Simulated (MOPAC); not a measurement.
# GeH4SeSO (SMILES [OH][GeH]([SH])[SeH]): MNDO

What is the vertical ionisation energy of GeH4SeSO at MNDO? 

The results are computed with MOPAC 23.2.5.

17 further runs of the same task are left out: 17 set aside as unsound or not needed.

### 1 Starting point

GeH4SeSO has 8 atoms, charge 0, and is taken as a singlet. As SMILES, `[OH][GeH]([SH])[SeH]`. The shape was relaxed beforehand at MNDO. This is one conformer, not always the lowest.

Bond lengths: O1–Ge2 1.763 Å, Ge2–S3 2.204 Å, Ge2–Se4 2.500 Å, O1–H5 0.931 Å, Ge2–H6 1.474 Å, S3–H7 1.292 Å, Se4–H8 1.477 Å. Angles: O1–Ge2–S3 109.3°, O1–Ge2–Se4 109.5°, S3–Ge2–Se4 103.0°, O1–Ge2–H6 107.4°, S3–Ge2–H6 111.2°, Se4–Ge2–H6 116.4°, Ge2–O1–H5 127.7°, Ge2–S3–H7 110.7°, Ge2–Se4–H8 100.9°.

### 2 The harmonic vibrations at MNDO

Contents of job.mop:

```
MNDO THERMO FORCE SINGLET AUX(PRECISION=6) T=10M THREADS=1
MNDO frequencies
[OH][GeH]([SH])[SeH]
O     -1.447238 +1    -0.613049 +1     0.810987 +1
Ge    -0.456021 +1     0.127896 +1    -0.444690 +1
S      0.988838 +1     1.507252 +1     0.487425 +1
Se     1.014583 +1    -1.608060 +1    -1.480567 +1
H     -1.160366 +1    -1.122964 +1     1.535437 +1
H     -1.365024 +1     0.844603 +1    -1.357247 +1
H      0.402482 +1     2.593778 +1     0.869778 +1
H      2.328324 +1    -0.937014 +1    -1.411250 +1
```

Command:

```bash
mopac job.mop
```

job.out:

```text
MOPAC v23.2.5
MNDO CALCULATION RESULTS
[...]
           Empirical Formula: H4 O Ge S Se  =     8 atoms
      MOLECULAR POINT GROUP   :   C1
[...]
 DIPOLE           X         Y         Z       TOTAL
 POINT-CHG.    -0.357     0.282    -2.071     2.120
 HYBRID        -0.709     0.654    -0.981     1.376
 SUM           -1.066     0.937    -3.051     3.365
          GRADIENT NORM =   0.08945
[...]
          ZERO POINT ENERGY      24.097 KCAL/MOL
[...]
 FREQUENCY            82.55         Ge2 -- S 3         +39.1% (148.2%)      1.9%
[...]
 FREQUENCY            85.26         Ge2 -- S 3         +68.3% (440.4%)      1.1%
[...]
 FREQUENCY          1974.57         Se4 -- H 8        +100.0% (100.0%)     99.9%
[...]
 FREQUENCY          2087.67         Ge2 -- H 6         +99.9% (100.0%)    100.0%
[...]
 FREQUENCY          3051.55         S 3 -- H 7         +99.9% (100.0%)    100.0%
[...]
 FREQUENCY          4121.94         O 1 -- H 5         +99.6% (100.0%)     99.9%
[...]
   TEMP. (K)   PARTITION FUNCTION   H.O.F.    ENTHALPY  HEAT CAPACITY ENTROPY
                                   KCAL/MOL   CAL/MOLE    CAL/K/MOL  CAL/K/MOL
 298.00  VIB.     0.2348D+03                  3464.4828    19.8601    22.4736
         ROT.     0.4612D+06                   888.2803     2.9808    28.8972
         INT.     0.1083D+09                  4352.7631    22.8409    51.3708
         TRA.     0.2809D+28                  1480.4672     4.9680    41.8357
         TOT.                      -54.703    5833.2303    27.8089    93.2065
 200.00  VIB.     0.3125D+02                  1709.9805    15.6520    15.3902
         ROT.     0.2536D+06                   596.1613     2.9808    27.7085
[...]
           FORCE CONSTANT IN CARTESIAN COORDINATES (Millidynes/A)
    ATOM   CHEMICAL       X               Y               Z
   NUMBER   SYMBOL  FORCE CONSTANT  FORCE CONSTANT  FORCE CONSTANT
      1       O        7.821739        1.935379        4.653646
      2      Ge        5.741522        3.367361        3.417670
      3       S        0.474391        2.862697        4.566328
      4      Se        1.232384        1.699912        1.252919
      5       H        4.037426        1.626982        4.270811
      6       H        0.525637        0.778292        1.762390
      7       H        0.102478        1.134398        4.355999
      8       H        0.986705        1.238642        0.252626
[...]
 * JOB ENDED NORMALLY *
[...]
```

Run time: 0.2 s. Hardware: 1 thread of Arm Neoverse N1, shared host.

### 3 The doublet cation: the energy at MNDO

Contents of run.mop:

```
MNDO DOUBLET CHARGE=1 DISP 1SCF AUX(PRECISION=9) THREADS=1


O     -1.447238 +1    -0.613049 +1     0.810987 +1
Ge    -0.456021 +1     0.127896 +1    -0.444690 +1
S      0.988838 +1     1.507252 +1     0.487425 +1
Se     1.014583 +1    -1.608060 +1    -1.480567 +1
H     -1.160366 +1    -1.122964 +1     1.535437 +1
H     -1.365024 +1     0.844603 +1    -1.357247 +1
H      0.402482 +1     2.593778 +1     0.869778 +1
H      2.328324 +1    -0.937014 +1    -1.411250 +1
```

Command:

```bash
mopac run.mop
```

run.out:

```text
MOPAC v23.2.5
MNDO CALCULATION RESULTS
[...]
           Empirical Formula: H4 O Ge S Se  =     8 atoms
      MOLECULAR POINT GROUP   :   C1
[...]
     SCF FIELD WAS ACHIEVED
[...]
                              SUM =        163.83935 KCAL/MOL = FINAL HEAT OF FORMATION
          TOTAL ENERGY            =       -846.44923 EV
          ELECTRONIC ENERGY       =      -2188.88671 EV
          CORE-CORE REPULSION     =       1342.43748 EV
          COSMO AREA              =        138.82 SQUARE ANGSTROMS
          COSMO VOLUME            =        133.33 CUBIC ANGSTROMS
          IONIZATION POTENTIAL    =         14.317043 EV
          ALPHA SOMO LUMO (EV)    =        -14.317 -7.122
          BETA  SOMO LUMO (EV)    =        -14.317 -9.229
          NO. OF ALPHA ELECTRONS  =         13
          NO. OF BETA  ELECTRONS  =         12
          MOLECULAR WEIGHT        =        203.6410         POINT GROUP:  C1
[...]
                             CARTESIAN COORDINATES
   1    O       -1.447238000    -0.613049000     0.810987000
   2   Ge       -0.456021000     0.127896000    -0.444690000
   3    S        0.988838000     1.507252000     0.487425000
   4   Se        1.014583000    -1.608060000    -1.480567000
   5    H       -1.160366000    -1.122964000     1.535437000
   6    H       -1.365024000     0.844603000    -1.357247000
   7    H        0.402482000     2.593778000     0.869778000
   8    H        2.328324000    -0.937014000    -1.411250000
           Empirical Formula: H4 O Ge S Se  =     8 atoms
      MOLECULAR POINT GROUP   :   C1
[...]
              NET ATOMIC CHARGES AND DIPOLE CONTRIBUTIONS
  ATOM NO.   TYPE          CHARGE      No. of ELECS.   s-Pop       p-Pop
    1          O          -0.636075        6.6361     1.79340     4.84268
    2         Ge           1.487031        2.5130     0.83228     1.68069
    3          S          -0.380366        6.3804     1.83875     4.54161
    4         Se           0.487473        5.5125     1.90403     3.60850
    5          H           0.243588        0.7564     0.75641
    6          H          -0.301032        1.3010     1.30103
    7          H           0.089206        0.9108     0.91079
    8          H           0.010175        0.9898     0.98982
 DIPOLE           X         Y         Z       TOTAL
 POINT-CHG.     1.321    -3.367    -3.096     4.761
 HYBRID        -0.807     0.724     0.867     1.388
 SUM            0.513    -2.643    -2.228     3.495
[...]
                    (S**2)  =    0.766212
[...]
 * JOB ENDED NORMALLY *
[...]
```

Run time: 0.04 s. Hardware: 1 thread of Arm Neoverse N1, shared host.

### 4 What came out

At MNDO:

| quantity | value |
| --- | --- |
| run 2, MNDO: heat of formation | -54.7 kcal/mol |
| run 2, MNDO: lowest harmonic wavenumber | 83 cm⁻¹ |
| run 2, MNDO: highest harmonic wavenumber | 4122 cm⁻¹ |
| run 2, MNDO: zero-point energy | 100.8 kJ/mol |
| doublet cation: total energy | -31.10644 Eh |
| doublet cation: HOMO energy (over α and β) | -14.32 eV |
| doublet cation: LUMO energy (over α and β) | -9.23 eV |
| doublet cation: heat of formation | 163.8 kcal/mol |
| doublet cation: ⟨S²⟩ | 0.766 |
| vertical ionisation energy (to the doublet cation) | 9.477 eV |

The vertical ionisation energy comes to 9.48 eV (914 kJ/mol). All 18 modes (run 2, MNDO) are real, so the shape is a minimum at this level.
